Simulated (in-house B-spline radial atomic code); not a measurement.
**Xe²⁺: binding energies from hole states**

How tightly is each shell of Xe²⁺ bound, and how much do the other electrons relax when one leaves?

The numbers are computed with in-house B-spline radial atomic code version 1 (Dirac-Coulomb relativistic LDA (MacDonald-Vosko exchange, VWN5), spherical fractional occupations, Fermi nucleus, basis-set limit), except any that are marked as measured or tabulated.

### 1 What is computed

```
element       : xenon (Z = 54)
charge        : +2
electrons     : 52
configuration : [Kr] 4d10 5s2 5p4
Hamiltonian   : Dirac-Coulomb
nucleus       : Fermi, rms radius 4.786 fm
```

Outer shells as boxes (Hund's rule):

[Kr] 4d10 5s2 5p4
```
[Kr] core
4d [↑↓][↑↓][↑↓][↑↓][↑↓]
5s [↑↓]
5p [↑↓][↑ ][↑ ]
```

The boxes only draw the filling; these runs are spin-restricted and spherical.

### 2 The parent ion

Input settings:

```ini
Z = 54
electrons = 52.0
configuration = [Kr] 4d10 5s2 5p4
hamiltonian = dirac
method = lda_x_rel,vwn
spin_polarised = False
nucleus = fermi
rms_radius = 4.7859
mass_number = 132
atomic_mass = 131.90415508346
speed_of_light = 137.035999084
```

The program writes no log. Results of the run, from its result record (rounded, main fields):

```text
{
  "status": "converged",
  "scf [iteration, energy, orbital gradient]": [
    [1, -7426.56587313, 0.364],
    [2, -7428.4917252, 0.38],
    [3, -7431.89932788, 0.039],
    [4, -7431.95838319, 0.00933],
    [5, -7431.96065434, 0.00361],
    [6, -7431.96100524, 0.00115],
    [7, -7431.96103505, 9.61e-05],
    [8, -7431.96103531, 5.97e-06],
    [9, -7431.96103532, 2.06e-07]
  ],
  "energy [hartree]": {"total": -7431.96103531, "kinetic": 7871.82035096, "nuclear": -18027.1618584, "coulomb": 2892.82475152, "xc": -169.444279417},
  "qed [hartree]": {"self_energy": 4.354147, "uehling": -0.6034013, "wichmann_kroll": 0.01428132},
  "recoil [hartree]": 0.02070152,
  "orbitals [hartree, bohr; first row names the columns]": [
    ["name", "occ", "eps", "<r>", "<r^2>", "<1/r>", "r_max", "density_at_nucleus", "small_component", "self_energy", "hyperfine_A/g_I (MHz)"],
    ["1s1/2", 2.0, -1255.4056, 0.026759, 0.00097101, 57.88, 0.017225, 110980.0, 0.039357, 1.8202, 49312000.0],
    ["2s1/2", 2.0, -196.25967, 0.11453, 0.015528, 13.545, 0.097444, 13436.0, 0.0084538, 0.23309, 5772700.0],
    ["2p1/2", 2.0, -184.69317, 0.096431, 0.011444, 13.537, 0.074545, 385.23, 0.0084937, 0.0028082, 1815600.0],
    ["2p3/2", 4.0, -172.87997, 0.10219, 0.012722, 12.448, 0.07942, "-", 0.0080512, 0.021858, 271480.0],
    ["3s1/2", 2.0, -40.778357, 0.30712, 0.10793, 4.8424, 0.28004, 2698.2, 0.0025201, 0.048464, 1153700.0],
    ["3p1/2", 2.0, -35.924928, 0.2969, 0.10246, 4.7589, 0.26618, 84.304, 0.0024675, 0.0016614, 350590.0],
    ["3p3/2", 4.0, -33.680193, 0.30856, 0.11044, 4.4887, 0.27703, "-", 0.0023452, 0.0050703, 52273.0],
    ["3d3/2", 4.0, -25.063485, 0.27907, 0.092193, 4.3505, 0.22409, "-", 0.0022318, -0.00043353, 25346.0],
    ["3d5/2", 6.0, -24.58659, 0.28275, 0.094495, 4.281, 0.22718, "-", 0.002196, 0.00087796, 10378.0],
    ["4s1/2", 2.0, -7.9946576, 0.71789, 0.58252, 1.9682, 0.66225, 594.73, 0.00074031, 0.010664, 254050.0],
    ["4p1/2", 2.0, -6.2693487, 0.74638, 0.63499, 1.861, 0.67734, 17.544, 0.00067809, 0.00033539, 71262.0],
    ["4p3/2", 4.0, -5.8167447, 0.7745, 0.68353, 1.7719, 0.70182, "-", 0.00063847, 0.001014, 10531.0],
    ["4d3/2", 4.0, -3.0102421, 0.86921, 0.88191, 1.5304, 0.74338, "-", 0.00049707, -6.0078e-05, 3965.3],
    ["4d5/2", 6.0, -2.9367501, 0.88006, 0.90402, 1.5081, 0.75191, "-", 0.00048671, 0.00014338, 1614.6],
    ["5s1/2", 2.0, -1.4511556, 1.7838, 3.5764, 0.73812, 1.5957, 93.529, 0.00014656, 0.0016764, 39945.0],
    ["5p1/2", 1.3333, -1.0258096, 2.033, 4.6731, 0.64063, 1.7806, 2.263, 0.00011285, 4.2945e-05, 9162.5],
    ["5p3/2", 2.6667, -0.968043, 2.1131, 5.0453, 0.61275, 1.8521, "-", 0.00010499, 0.00012877, 1340.0]
  ],
  "sum_r [bohr^k]": {"-1": 333.8408, "1": 32.83619, "2": 42.86381},
  "density_at_nucleus [bohr^-3]": 256577.8
}
```

It took 1.7 s on 1 thread, shared host.

### 3 The 1s hole

The settings differ from step 2 so:

```diff
@@ -1,4 +1,4 @@
 Z = 54
-electrons = 52.0
-configuration = [Kr] 4d10 5s2 5p4
+electrons = 51.0
+configuration = 1s1 2s2 2p6 3s2 3p6 3d10 4s2 4p6 4d10 5s2 5p4
 hamiltonian = dirac
```

From the record:

```text
{
  "status": "converged",
  "scf [iteration, energy, orbital gradient]": [
    [1, -6144.90281375, 1.43],
    [2, -6152.76300592, 0.638],
    [3, -6161.65620975, 0.0894],
    [4, -6161.92102084, 0.0173],
    [5, -6161.92600339, 0.00771],
    [6, -6161.92795951, 0.00254],
    [7, -6161.92807107, 0.000332],
    [8, -6161.92807444, 6.8e-06],
    [9, -6161.92807444, 3.19e-07]
  ],
  "energy [hartree]": {"total": -6161.92807444, "kinetic": 6496.81954808, "nuclear": -15216.5346959, "coulomb": 2715.07249231, "xc": -157.28541888},
  "qed [hartree]": {"self_energy": 2.584271, "uehling": -0.3488501, "wichmann_kroll": 0.008257021},
  "recoil [hartree]": 0.01805194,
  "orbitals [hartree, bohr; first row names the columns]": [
    ["name", "occ", "eps", "<r>"],
    ["1s1/2", 1.0, -1284.6086, 0.026566],
    ["2s1/2", 2.0, -204.0514, 0.11291],
    ["2p1/2", 2.0, -193.92255, 0.094514],
    ["2p3/2", 4.0, -181.3546, 0.10028],
    ["3s1/2", 2.0, -43.345987, 0.30148],
    ["3p1/2", 2.0, -38.676316, 0.28987],
    ["3p3/2", 4.0, -36.26809, 0.30144],
    ["3d3/2", 4.0, -27.461364, 0.27153],
    ["3d5/2", 6.0, -26.936333, 0.27524],
    ["4s1/2", 2.0, -9.0474937, 0.69956],
    ["4p1/2", 2.0, -7.3185619, 0.72186],
    ["4p3/2", 4.0, -6.8217685, 0.74907],
    ["4d3/2", 4.0, -3.8808185, 0.82768],
    ["4d5/2", 6.0, -3.7959543, 0.83794],
    ["5s1/2", 2.0, -1.9773828, 1.6792],
    ["5p1/2", 1.3333, -1.5119161, 1.8676],
    ["5p3/2", 2.6667, -1.4389453, 1.9361]
  ],
  "sum_r [bohr^k]": {"-1": 281.7903, "1": 31.15771, "2": 37.54389},
  "energy_minus_base [hartree]": 1270.03296
}
```

Run time: 1.3 s. Hardware: 1 thread, shared host.

energy_minus_base is the energy less that of the reference run.

### 4 The 2s hole

The settings differ from step 3 so:

```diff
@@ -2,3 +2,3 @@
 electrons = 51.0
-configuration = 1s1 2s2 2p6 3s2 3p6 3d10 4s2 4p6 4d10 5s2 5p4
+configuration = 1s2 2s1 2p6 3s2 3p6 3d10 4s2 4p6 4d10 5s2 5p4
 hamiltonian = dirac
```

From the record:

```text
{
  "status": "converged",
  "scf [iteration, energy, orbital gradient]": [
    [1, -7217.86621831, 0.745],
    [2, -7224.79377374, 0.625],
    [3, -7232.95237624, 0.0899],
    [4, -7233.2020773, 0.0175],
    [5, -7233.20719258, 0.00793],
    [6, -7233.2092143, 0.00154],
    [7, -7233.20924267, 0.000121],
    [8, -7233.20924281, 3.71e-06],
    [9, -7233.20924281, 9.4e-08]
  ],
  "energy [hartree]": {"total": -7233.20924281, "kinetic": 7646.0352324, "nuclear": -17489.9038454, "coulomb": 2774.75726421, "xc": -164.097894019},
  "qed [hartree]": {"self_energy": 4.13467, "uehling": -0.5741815, "wichmann_kroll": 0.01359779},
  "recoil [hartree]": 0.0198747,
  "orbitals [hartree, bohr; first row names the columns]": [
    ["name", "occ", "eps", "<r>"],
    ["1s1/2", 2.0, -1263.1905, 0.026742],
    ["2s1/2", 1.0, -201.26133, 0.11398],
    ["2p1/2", 2.0, -190.15577, 0.095863],
    ["2p3/2", 4.0, -178.18585, 0.10157],
    ["3s1/2", 2.0, -42.970817, 0.30333],
    ["3p1/2", 2.0, -38.221902, 0.29228],
    ["3p3/2", 4.0, -35.891604, 0.30368],
    ["3d3/2", 4.0, -27.500176, 0.2722],
    ["3d5/2", 6.0, -26.98692, 0.27581],
    ["4s1/2", 2.0, -8.984469, 0.70297],
    ["4p1/2", 2.0, -7.2460689, 0.72667],
    ["4p3/2", 4.0, -6.7642, 0.7535],
    ["4d3/2", 4.0, -3.9003601, 0.82731],
    ["4d5/2", 6.0, -3.8172063, 0.8373],
    ["5s1/2", 2.0, -1.9701732, 1.6854],
    ["5p1/2", 1.3333, -1.5044319, 1.877],
    ["5p3/2", 2.6667, -1.4334283, 1.9443]
  ],
  "sum_r [bohr^k]": {"-1": 323.8914, "1": 31.1797, "2": 37.78189},
  "energy_minus_base [hartree]": 198.751792
}
```

Run time: 1.2 s. Hardware: 1 thread, shared host.

### 5 The 2p1/2 hole

In configurations, a minus sign after the shell means j = l − 1/2 and a plus sign j = l + 1/2; the count of electrons follows.

The settings differ from step 4 so:

```diff
@@ -2,3 +2,3 @@
 electrons = 51.0
-configuration = 1s2 2s1 2p6 3s2 3p6 3d10 4s2 4p6 4d10 5s2 5p4
+configuration = 1s2 2s2 2p-1 2p+4 3s2 3p6 3d10 4s2 4p6 4d10 5s2 5p4
 hamiltonian = dirac
```

From the record:

```text
{
  "status": "converged",
  "scf [iteration, energy, orbital gradient]": [
    [1, -7228.55599203, 0.818],
    [2, -7235.59953739, 0.628],
    [3, -7243.90554821, 0.0899],
    [4, -7244.15851082, 0.0174],
    [5, -7244.16356534, 0.0079],
    [6, -7244.16559777, 0.00134],
    [7, -7244.16562453, 0.000167],
    [8, -7244.16562489, 3.04e-06],
    [9, -7244.16562489, 1.3e-07]
  ],
  "energy [hartree]": {"total": -7244.16562489, "kinetic": 7658.8757507, "nuclear": -17505.9770112, "coulomb": 2766.31238273, "xc": -163.37674707},
  "qed [hartree]": {"self_energy": 4.368099, "uehling": -0.6039819, "wichmann_kroll": 0.01429017},
  "recoil [hartree]": 0.0210512,
  "orbitals [hartree, bohr; first row names the columns]": [
    ["name", "occ", "eps", "<r>"],
    ["1s1/2", 2.0, -1264.616, 0.026745],
    ["2s1/2", 2.0, -201.72859, 0.11382],
    ["2p1/2", 1.0, -190.92166, 0.095637],
    ["2p3/2", 4.0, -178.88053, 0.10133],
    ["3s1/2", 2.0, -43.013337, 0.30309],
    ["3p1/2", 2.0, -38.294837, 0.29188],
    ["3p3/2", 4.0, -35.95894, 0.30326],
    ["3d3/2", 4.0, -27.513491, 0.2719],
    ["3d5/2", 6.0, -26.996624, 0.27553],
    ["4s1/2", 2.0, -8.9892899, 0.7026],
    ["4p1/2", 2.0, -7.2563141, 0.72592],
    ["4p3/2", 4.0, -6.7735728, 0.75274],
    ["4d3/2", 4.0, -3.8997472, 0.827],
    ["4d5/2", 6.0, -3.8160738, 0.83705],
    ["5s1/2", 2.0, -1.9705182, 1.6849],
    ["5p1/2", 1.3333, -1.5055268, 1.8756],
    ["5p3/2", 2.6667, -1.4344311, 1.9429]
  ],
  "sum_r [bohr^k]": {"-1": 324.1893, "1": 31.17584, "2": 37.74068},
  "energy_minus_base [hartree]": 187.79541
}
```

Run time: 1.2 s. Hardware: 1 thread, shared host.

### 6 The 2p3/2 hole

The settings differ from step 5 so:

```diff
@@ -2,3 +2,3 @@
 electrons = 51.0
-configuration = 1s2 2s2 2p-1 2p+4 3s2 3p6 3d10 4s2 4p6 4d10 5s2 5p4
+configuration = 1s2 2s2 2p-2 2p+3 3s2 3p6 3d10 4s2 4p6 4d10 5s2 5p4
 hamiltonian = dirac
```

From the record:

```text
{
  "status": "converged",
  "scf [iteration, energy, orbital gradient]": [
    [1, -7240.67138773, 0.738],
    [2, -7247.67698182, 0.627],
    [3, -7255.93480428, 0.0899],
    [4, -7256.18677038, 0.0174],
    [5, -7256.19184263, 0.00791],
    [6, -7256.19387267, 0.00136],
    [7, -7256.19389978, 0.000152],
    [8, -7256.19390004, 3.17e-06],
    [9, -7256.19390004, 1.16e-07]
  ],
  "energy [hartree]": {"total": -7256.19390004, "kinetic": 7697.25527141, "nuclear": -17559.2285304, "coulomb": 2769.45033282, "xc": -163.67097384},
  "qed [hartree]": {"self_energy": 4.34722, "uehling": -0.6049765, "wichmann_kroll": 0.01431631},
  "recoil [hartree]": 0.02095992,
  "orbitals [hartree, bohr; first row names the columns]": [
    ["name", "occ", "eps", "<r>"],
    ["1s1/2", 2.0, -1263.8625, 0.026749],
    ["2s1/2", 2.0, -201.57058, 0.11388],
    ["2p1/2", 2.0, -190.69233, 0.095707],
    ["2p3/2", 3.0, -178.6769, 0.1014],
    ["3s1/2", 2.0, -42.996391, 0.30318],
    ["3p1/2", 2.0, -38.271255, 0.29201],
    ["3p3/2", 4.0, -35.938191, 0.30339],
    ["3d3/2", 4.0, -27.509924, 0.27198],
    ["3d5/2", 6.0, -26.994084, 0.27561],
    ["4s1/2", 2.0, -8.9869513, 0.70275],
    ["4p1/2", 2.0, -7.2529185, 0.72616],
    ["4p3/2", 4.0, -6.7706732, 0.75297],
    ["4d3/2", 4.0, -3.9001129, 0.82708],
    ["4d5/2", 6.0, -3.8165819, 0.83711],
    ["5s1/2", 2.0, -1.9702814, 1.6852],
    ["5p1/2", 1.3333, -1.5051686, 1.8761],
    ["5p3/2", 2.6667, -1.4341338, 1.9433]
  ],
  "sum_r [bohr^k]": {"-1": 325.1754, "1": 31.17705, "2": 37.75395},
  "energy_minus_base [hartree]": 175.767135
}
```

It took 1.2 s on 1 thread, shared host.

(Part 1 of 2 ends here.)
